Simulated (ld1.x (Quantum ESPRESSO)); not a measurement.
# Copper: generating and testing a PAW potential, part 2 of 2

Aim: build the potential from the settings below, then test how well it stands in for the atom: other configurations, scattering, ghost states and the plane-wave cutoff that it needs.

ld1.x (Quantum ESPRESSO) 7.5; LDA (PW92), scalar-relativistic. The steps go on from the part before.

### Step 3. Testing the new file in other configurations

Cu.test.in

```
 &input
   title='Cu', zed=29., rel=1, dft='PW', iswitch=2,
   config='[Ar] 3d10 4s0 4p0'
 /
 &test
   file_pseudo='Cu.UPF', nconf=10,
   configts(1)='3p6 3d10 4s0 4p0',
   configts(2)='3p6 3d10 4s1 4p0',
   configts(3)='3p6 3d9 4s0 4p0',
   configts(4)='3p6 3d8 4s0 4p0',
   configts(5)='3p6 3d9 4s1 4p1',
   configts(6)='3p6 3d10 4s0.5 4p0',
   configts(7)='3p6 3d7 4s0 4p0',
   configts(8)='3p6 3d10 4s0 4p1',
   configts(9)='3p6 3d10 4s1 4p0', lsdts(9)=1,
   configts(10)='3p6 3d9 4s0 4p0', lsdts(10)=1
 /
```

Started as:

```
$ ld1.x < Cu.test.in > Cu.test.out
```

Cu.test.out, the pseudopotential blocks, each with the warnings that came before it:

```text
     ---------------------- Testing the pseudopotential ----------------------

     Cu
     scalar relativistic calculation

     atomic number is 29.00   valence charge is 17.00
     dft =SLA  PW   NOGX NOGC   lsd =0 sic =0 latt =0  beta=0.20 tr2=1.0E-14
     mesh =1199 r(mesh) = 100.25372 xmin = -7.00 dx = 0.01250

     n l     nl             e AE (Ry)        e PS (Ry)    De AE-PS (Ry)
     2 1     3P   1( 6.00)       -5.93485       -5.93486        0.00001
     3 2     3D   1(10.00)       -1.02948       -1.02949        0.00001
     1 0     4S   1( 0.00)       -0.89312       -0.89313        0.00000
     3 1     4P   1( 0.00)       -0.48709       -0.48709       -0.00000

     eps = 3.4E-17  iter =  6

     Etot =   -3303.907250 Ry,   -1651.953625 Ha,  -44951.948146 eV
     Etotps =  -392.182630 Ry,    -196.091315 Ha,   -5335.916507 eV

     Ekin =     369.749783 Ry,     184.874892 Ha,    5030.702082 eV
     Encl =    -896.190906 Ry,    -448.095453 Ha,  -12193.298451 eV
     Ehrt =     263.731475 Ry,     131.865737 Ha,    3588.249510 eV
     Ecxc =    -129.472981 Ry,     -64.736491 Ha,   -1761.569648 eV
     (Ecc =      -4.466613 Ry,      -2.233306 Ha,     -60.771360 eV)

     ---------------------- End of pseudopotential test ----------------------

     ---------------------- Testing the pseudopotential ----------------------

     Cu
     scalar relativistic calculation

     atomic number is 29.00   valence charge is 17.00
     dft =SLA  PW   NOGX NOGC   lsd =0 sic =0 latt =0  beta=0.20 tr2=1.0E-14
     mesh =1199 r(mesh) = 100.25372 xmin = -7.00 dx = 0.01250

     n l     nl             e AE (Ry)        e PS (Ry)    De AE-PS (Ry)
     2 1     3P   1( 6.00)       -5.29423       -5.29580        0.00157
     3 2     3D   1(10.00)       -0.39130       -0.39222        0.00091
     1 0     4S   1( 1.00)       -0.35707       -0.35662       -0.00044
     3 1     4P   1( 0.00)       -0.05745       -0.07468        0.01723  !

     eps = 6.3E-15  iter = 13

     Etot =   -3304.526658 Ry,   -1652.263329 Ha,  -44960.375630 eV
     Etotps =  -392.801834 Ry,    -196.400917 Ha,   -5344.341209 eV
     dEtot_ae =      -0.619409 Ry
     dEtot_ps =      -0.619204 Ry,   Delta E=      -0.000204 Ry

     Ekin =     369.634594 Ry,     184.817297 Ha,    5029.134852 eV
     Encl =    -906.954101 Ry,    -453.477051 Ha,  -12339.739177 eV
     Ehrt =     274.303772 Ry,     137.151886 Ha,    3732.092950 eV
     Ecxc =    -129.786099 Ry,     -64.893049 Ha,   -1765.829834 eV
     (Ecc =      -4.466613 Ry,      -2.233306 Ha,     -60.771360 eV)

     ---------------------- End of pseudopotential test ----------------------

     ---------------------- Testing the pseudopotential ----------------------

     Cu
     scalar relativistic calculation

     atomic number is 29.00   valence charge is 17.00
     dft =SLA  PW   NOGX NOGC   lsd =0 sic =0 latt =0  beta=0.20 tr2=1.0E-14
     mesh =1199 r(mesh) = 100.25372 xmin = -7.00 dx = 0.01250

     n l     nl             e AE (Ry)        e PS (Ry)    De AE-PS (Ry)
     2 1     3P   1( 6.00)       -7.17158       -7.18142        0.00984  !
     3 2     3D   1( 9.00)       -2.20390       -2.21174        0.00783  !
     1 0     4S   1( 0.00)       -1.65698       -1.65597       -0.00101
     3 1     4P   1( 0.00)       -1.13058       -1.18624        0.05566  !

     eps = 9.9E-15  iter = 18

     Etot =   -3302.313118 Ry,   -1651.156559 Ha,  -44930.258882 eV
     Etotps =  -390.585599 Ry,    -195.292799 Ha,   -5314.187793 eV
     dEtot_ae =       1.594131 Ry
     dEtot_ps =       1.597031 Ry,   Delta E=      -0.002900 Ry

     Ekin =     366.023514 Ry,     183.011757 Ha,    4980.003604 eV
     Encl =    -872.976647 Ry,    -436.488323 Ha,  -11877.452361 eV
     Ehrt =     244.735605 Ry,     122.367803 Ha,    3329.797539 eV
     Ecxc =    -128.368071 Ry,     -64.184035 Ha,   -1746.536574 eV
     (Ecc =      -4.466613 Ry,      -2.233306 Ha,     -60.771360 eV)

     ---------------------- End of pseudopotential test ----------------------

     Warning: n=3, l=1 expected 1 nodes, found 2
     ---------------------- Testing the pseudopotential ----------------------

     Cu
     scalar relativistic calculation

     atomic number is 29.00   valence charge is 17.00
     dft =SLA  PW   NOGX NOGC   lsd =0 sic =0 latt =0  beta=0.20 tr2=1.0E-14
     mesh =1199 r(mesh) = 100.25372 xmin = -7.00 dx = 0.01250

     n l     nl             e AE (Ry)        e PS (Ry)    De AE-PS (Ry)
     2 1     3P   1( 6.00)       -8.65320       -8.69138        0.03817  !
     3 2     3D   1( 8.00)       -3.61999       -3.65505        0.03506  !
     1 0     4S   1( 0.00)       -2.54454       -2.54537        0.00083
     3 1     4P   1( 0.00)       -1.91174       -2.23603        0.32429  !

     eps = 5.5E-16  iter = 12

     Etot =   -3299.419527 Ry,   -1649.709763 Ha,  -44890.889567 eV
     Etotps =  -387.672444 Ry,    -193.836222 Ha,   -5274.552306 eV
     dEtot_ae =       4.487723 Ry
     dEtot_ps =       4.510186 Ry,   Delta E=      -0.022463 Ry

     Ekin =     358.777959 Ry,     179.388980 Ha,    4881.422811 eV
     Encl =    -842.615779 Ry,    -421.307889 Ha,  -11464.371706 eV
     Ehrt =     223.035863 Ry,     111.517931 Ha,    3034.557502 eV
     Ecxc =    -126.870487 Ry,     -63.435244 Ha,   -1726.160913 eV
     (Ecc =      -4.466613 Ry,      -2.233306 Ha,     -60.771360 eV)

     ---------------------- End of pseudopotential test ----------------------

     ---------------------- Testing the pseudopotential ----------------------

     Cu
     scalar relativistic calculation

     atomic number is 29.00   valence charge is 17.00
     dft =SLA  PW   NOGX NOGC   lsd =0 sic =0 latt =0  beta=0.20 tr2=1.0E-14
     mesh =1199 r(mesh) = 100.25372 xmin = -7.00 dx = 0.01250

     n l     nl             e AE (Ry)        e PS (Ry)    De AE-PS (Ry)
     2 1     3P   1( 6.00)       -5.82591       -5.80203       -0.02388  !
     3 2     3D   1( 9.00)       -0.86995       -0.84732       -0.02262  !
     1 0     4S   1( 1.00)       -0.54185       -0.52896       -0.01289  !
     3 1     4P   1( 1.00)       -0.16592       -0.16684        0.00092

     eps = 8.3E-15  iter = 16

     Etot =   -3304.016513 Ry,   -1652.008256 Ha,  -44953.434749 eV
     Etotps =  -392.295104 Ry,    -196.147552 Ha,   -5337.446794 eV
     dEtot_ae =      -0.109263 Ry
     dEtot_ps =      -0.112474 Ry,   Delta E=       0.003211 Ry

     Ekin =     367.226357 Ry,     183.613179 Ha,    4996.369122 eV
     Encl =    -896.916533 Ry,    -448.458267 Ha,  -12203.171111 eV
     Ehrt =     266.548312 Ry,     133.274156 Ha,    3626.574537 eV
     Ecxc =    -129.153239 Ry,     -64.576620 Ha,   -1757.219342 eV
     (Ecc =      -4.466613 Ry,      -2.233306 Ha,     -60.771360 eV)

     ---------------------- End of pseudopotential test ----------------------

     ---------------------- Testing the pseudopotential ----------------------

     Cu
     scalar relativistic calculation

     atomic number is 29.00   valence charge is 17.00
     dft =SLA  PW   NOGX NOGC   lsd =0 sic =0 latt =0  beta=0.20 tr2=1.0E-14
     mesh =1199 r(mesh) = 100.25372 xmin = -7.00 dx = 0.01250

     n l     nl             e AE (Ry)        e PS (Ry)    De AE-PS (Ry)
     2 1     3P   1( 6.00)       -5.59907       -5.59994        0.00088
     3 2     3D   1(10.00)       -0.69561       -0.69612        0.00051
     1 0     4S   1( 0.50)       -0.61662       -0.61632       -0.00030
     3 1     4P   1( 0.00)       -0.26077       -0.26363        0.00286

     eps = 6.4E-16  iter = 13

     Etot =   -3304.284200 Ry,   -1652.142100 Ha,  -44957.076812 eV
     Etotps =  -392.559538 Ry,    -196.279769 Ha,   -5341.044602 eV
     dEtot_ae =      -0.376950 Ry
     dEtot_ps =      -0.376908 Ry,   Delta E=      -0.000042 Ry

     Ekin =     369.732643 Ry,     184.866321 Ha,    5030.468875 eV
     Encl =    -901.855732 Ry,    -450.927866 Ha,  -12270.372324 eV
     Ehrt =     269.195884 Ry,     134.597942 Ha,    3662.596588 eV
     Ecxc =    -129.632333 Ry,     -64.816166 Ha,   -1763.737741 eV
     (Ecc =      -4.466613 Ry,      -2.233306 Ha,     -60.771360 eV)

     ---------------------- End of pseudopotential test ----------------------

     Warning: n=2, l=1 expected 0 nodes, found 1
     ---------------------- Testing the pseudopotential ----------------------

     Cu
     scalar relativistic calculation

     atomic number is 29.00   valence charge is 17.00
     dft =SLA  PW   NOGX NOGC   lsd =0 sic =0 latt =0  beta=0.20 tr2=1.0E-14
     mesh =1199 r(mesh) = 100.25372 xmin = -7.00 dx = 0.01250

     n l     nl             e AE (Ry)        e PS (Ry)    De AE-PS (Ry)
     2 1     3P   1( 6.00)      -10.32914      -10.41929        0.09014  !
     3 2     3D   1( 7.00)       -5.23728       -5.32881        0.09154  !
     1 0     4S   1( 0.00)       -3.53685       -3.54690        0.01005  !
     3 1     4P   1( 0.00)       -2.80894       -3.65162        0.84268  !

     eps = 8.5E-16  iter = 12

     Etot =   -3295.006787 Ry,   -1647.503393 Ha,  -44830.851177 eV
     Etotps =  -383.198797 Ry,    -191.599399 Ha,   -5213.685237 eV
     dEtot_ae =       8.900463 Ry
     dEtot_ps =       8.983833 Ry,   Delta E=      -0.083370 Ry

     Ekin =     347.536037 Ry,     173.768018 Ha,    4728.468662 eV
     Encl =    -805.397242 Ry,    -402.698621 Ha,  -10957.987718 eV
     Ehrt =     199.675679 Ry,      99.837839 Ha,    2716.726011 eV
     Ecxc =    -125.013270 Ry,     -62.506635 Ha,   -1700.892193 eV
     (Ecc =      -4.466613 Ry,      -2.233306 Ha,     -60.771360 eV)

     ---------------------- End of pseudopotential test ----------------------

     ---------------------- Testing the pseudopotential ----------------------

     Cu
     scalar relativistic calculation

     atomic number is 29.00   valence charge is 17.00
     dft =SLA  PW   NOGX NOGC   lsd =0 sic =0 latt =0  beta=0.20 tr2=1.0E-14
     mesh =1199 r(mesh) = 100.25372 xmin = -7.00 dx = 0.01250

     n l     nl             e AE (Ry)        e PS (Ry)    De AE-PS (Ry)
     2 1     3P   1( 6.00)       -5.44964       -5.45334        0.00370
     3 2     3D   1(10.00)       -0.54434       -0.54782        0.00348
     1 0     4S   1( 0.00)       -0.46407       -0.46592        0.00185
     3 1     4P   1( 1.00)       -0.13615       -0.13656        0.00041

     eps = 9.2E-15  iter = 21

     Etot =   -3304.213952 Ry,   -1652.106976 Ha,  -44956.121042 eV
     Etotps =  -392.489485 Ry,    -196.244742 Ha,   -5340.091483 eV
     dEtot_ae =      -0.306702 Ry
     dEtot_ps =      -0.306855 Ry,   Delta E=       0.000153 Ry

     Ekin =     370.600258 Ry,     185.300129 Ha,    5042.273388 eV
     Encl =    -905.065431 Ry,    -452.532715 Ha,  -12314.042506 eV
     Ehrt =     271.670365 Ry,     135.835182 Ha,    3696.263611 eV
     Ecxc =    -129.694677 Ry,     -64.847339 Ha,   -1764.585976 eV
     (Ecc =      -4.466613 Ry,      -2.233306 Ha,     -60.771360 eV)

     ---------------------- End of pseudopotential test ----------------------

     ---------------------- Testing the pseudopotential ----------------------

     Cu
     scalar relativistic calculation

     atomic number is 29.00   valence charge is 17.00
     dft =SLA  PW   NOGX NOGC   lsd =1 sic =0 latt =0  beta=0.20 tr2=1.0E-14
     mesh =1199 r(mesh) = 100.25372 xmin = -7.00 dx = 0.01250

     n l     nl             e AE (Ry)        e PS (Ry)    De AE-PS (Ry)
     2 1     3P   1( 3.00)       -5.28906       -5.29069        0.00162
     3 2     3D   1( 5.00)       -0.39214       -0.39306        0.00092
     1 0     4S   1( 1.00)       -0.38067       -0.38023       -0.00044
     3 1     4P   1( 0.00)       -0.07233       -0.07284        0.00051
     2 1     3P   2( 3.00)       -5.28980       -5.29130        0.00150
     3 2     3D   2( 5.00)       -0.38084       -0.38173        0.00090
     1 0     4S   2( 0.00)       -0.32150       -0.32105       -0.00045
     3 1     4P   2( 0.00)       -0.03463       -0.04460        0.00997  !

     eps = 1.9E-15  iter = 15

     Etot =   -3304.541259 Ry,   -1652.270630 Ha,  -44960.574283 eV
     Etotps =  -392.816438 Ry,    -196.408219 Ha,   -5344.539903 eV
     dEtot_ae =      -0.634009 Ry
     dEtot_ps =      -0.633808 Ry,   Delta E=      -0.000202 Ry

     Ekin =     369.662689 Ry,     184.831344 Ha,    5029.517103 eV
     Encl =    -907.052208 Ry,    -453.526104 Ha,  -12341.073984 eV
     Ehrt =     274.380387 Ry,     137.190194 Ha,    3733.135346 eV
     Ecxc =    -129.807306 Ry,     -64.903653 Ha,   -1766.118368 eV
     (Ecc =      -4.466613 Ry,      -2.233306 Ha,     -60.771360 eV)

     ---------------------- End of pseudopotential test ----------------------

     ---------------------- Testing the pseudopotential ----------------------

     Cu
     scalar relativistic calculation

     atomic number is 29.00   valence charge is 17.00
     dft =SLA  PW   NOGX NOGC   lsd =1 sic =0 latt =0  beta=0.20 tr2=1.0E-14
     mesh =1199 r(mesh) = 100.25372 xmin = -7.00 dx = 0.01250

     n l     nl             e AE (Ry)        e PS (Ry)    De AE-PS (Ry)
     2 1     3P   1( 3.00)       -7.20971       -7.21939        0.00968  !
     3 2     3D   1( 5.00)       -2.23878       -2.24655        0.00777  !
     1 0     4S   1( 0.00)       -1.66664       -1.66565       -0.00099
     3 1     4P   1( 0.00)       -1.13698       -1.20028        0.06330  !
     2 1     3P   2( 3.00)       -7.12917       -7.13904        0.00987  !
     3 2     3D   2( 4.00)       -2.16534       -2.17313        0.00779  !
     1 0     4S   2( 0.00)       -1.64639       -1.64538       -0.00101
     3 1     4P   2( 0.00)       -1.12356       -1.17127        0.04772  !

     eps = 7.7E-15  iter = 23

     Etot =   -3302.331479 Ry,   -1651.165739 Ha,  -44930.508689 eV
     Etotps =  -390.603956 Ry,    -195.301978 Ha,   -5314.437564 eV
     dEtot_ae =       1.575771 Ry
     dEtot_ps =       1.578673 Ry,   Delta E=      -0.002902 Ry

     Ekin =     366.063844 Ry,     183.031922 Ha,    4980.552324 eV
     Encl =    -873.035193 Ry,    -436.517596 Ha,  -11878.248916 eV
     Ehrt =     244.757572 Ry,     122.378786 Ha,    3330.096414 eV
     Ecxc =    -128.390180 Ry,     -64.195090 Ha,   -1746.837386 eV
     (Ecc =      -4.466613 Ry,      -2.233306 Ha,     -60.771360 eV)

     ---------------------- End of pseudopotential test ----------------------
```

Excitation and ionisation energies from 3p6 3d10 4s0 4p0, with the error of the potential. Spin-polarised rows fill open shells by Hund's rule and count from the unpolarised reference. A star marks tests that logged a warning.

| valence configuration | charge | ΔE all-electron (eV) | error AE − PS (meV) |
| --- | --- | --- | --- |
| 3p6 3d10 4s1 4p0 | 0 | -8.427 | -2.8 |
| 3p6 3d9 4s0 4p0 | +2 | 21.689 | -39 |
| 3p6 3d8 4s0 4p0 * | +3 | 61.059 | -306 |
| 3p6 3d9 4s1 4p1 | 0 | -1.487 | +44 |
| 3p6 3d10 4s0.5 4p0 | +0.5 | -5.129 | -0.6 |
| 3p6 3d7 4s0 4p0 * | +4 | 121.097 | -1134 |
| 3p6 3d10 4s0 4p1 | 0 | -4.173 | +2.1 |
| 3p6 3d10 4s1 4p0 (spin-polarised) | 0 | -8.626 | -2.7 |
| 3p6 3d9 4s0 4p0 (spin-polarised) | +2 | 21.439 | -39 |

### Step 4. Logarithmic derivatives

Taken from the files of the generation run. The phase is arctan(r·u′/u) with u = r·R, unwrapped, with energies in Ry. A pole is an energy at which the radial function vanishes at the test radius. The pseudo phase is shifted by a multiple of π to meet the all-electron one at the reference energy. Levels narrower than the energy grid can be missing from the poles. Left out: p, where the overlap operator is not positive , so their phases aren't trusted. The last column is the largest difference on the grid between −1 and +1 Ry.

```tsv
channel	radius (bohr)	reference (Ry)	poles AE	poles PS	window around the reference with phases within 0.05 rad (Ry)	largest difference near zero (rad)
s	2.20	-0.89	2.02	2.00	the whole range	0.000
d	2.20	-1.03	-0.82	-0.82	the whole range	0.000
```

Phases (rad) along the scan:

```
E (Ry)    s AE    s PS    d AE    d PS
 -8.00   1.393   1.391   1.408   1.408
 -7.52   1.385   1.384   1.403   1.403
 -7.04   1.377   1.375   1.397   1.397
 -6.56   1.367   1.366   1.390   1.390
 -6.08   1.356   1.355   1.383   1.383
 -5.60   1.343   1.342   1.375   1.375
 -5.12   1.328   1.327   1.365   1.365
 -4.64   1.309   1.308   1.354   1.354
 -4.16   1.285   1.285   1.341   1.341
 -3.68   1.254   1.254   1.325   1.325
 -3.20   1.212   1.212   1.304   1.304
 -2.72   1.151   1.151   1.275   1.275
 -2.24   1.054   1.054   1.231   1.231
 -1.76   0.876   0.876   1.142   1.142
 -1.28   0.489   0.489   0.684   0.683
 -0.80  -0.286  -0.286  -1.594  -1.594
 -0.32  -0.942  -0.942  -1.819  -1.819
  0.16  -1.239  -1.239  -1.935  -1.935
  0.64  -1.385  -1.386  -2.070  -2.070
  1.12  -1.472  -1.473  -2.292  -2.292
  1.60  -1.531  -1.532  -2.747  -2.747
  2.08  -1.576  -1.577  -3.518  -3.518
  2.56  -1.614  -1.616  -4.080  -4.080
  3.04  -1.648  -1.651  -4.345  -4.345
  3.52  -1.681  -1.687  -4.483  -4.484
  4.00  -1.717  -1.726  -4.568  -4.568
  4.48  -1.758  -1.775  -4.627  -4.627
  4.96  -1.810  -1.841  -4.671  -4.672
```

### Step 5. Cutoff and ghost test in a Bessel basis

This step uses the generator's waves and projectors in a separate script. Basis: spherical Bessel functions vanishing at 20 bohr, q² up to the cutoff; potential fixed at the reference.

No cutoffs are read. The overlap operator is not positive in p (lowest eigenvalue -250.211), so the test is not defined there. Ghost test: ghost state, bound below the all-electron valence or empty levels of the same l: s at -179.0 eV (p not tested).

### Step 6. What came out

The summary covers parts 1 to 2.

| quantity | value |
| --- | --- |
| cutoffs | not determined |
| bound ghosts | s at -178.96 eV |
| largest test error (AE − PS), unpolarised tests | -1134 meV, for 3p6 3d7 4s0 4p0 (one of 2 tests with a warning) |
| largest phase difference near zero energy, channels read | 0.000 rad |
| lowest eigenvalue of the overlap (Bessel basis) | -250.211 (p) |
| density cutoff estimated by the generator | 392 Ry |

**Reading.** A bound ghost (s) makes it unfit for use: electrons can fall into a state that the atom doesn't have. The overlap operator is not positive definite in p, so a plane-wave run would break down once the basis is large enough. By total energies transferability is poor: the largest error is 1134 meV on 121.1 eV, for 3p6 3d7 4s0 4p0. That test lies far up in energy; among those under 40 eV, nearer to bonding, the largest error is 44 meV. No cutoffs are read. Near zero energy the phases of the channels with partial waves that could be evaluated agree within 0.001 rad.

The run behind this took 2.4 s of wall time on one thread of Arm Neoverse V1. The machine was shared with other jobs, which can slow a run.
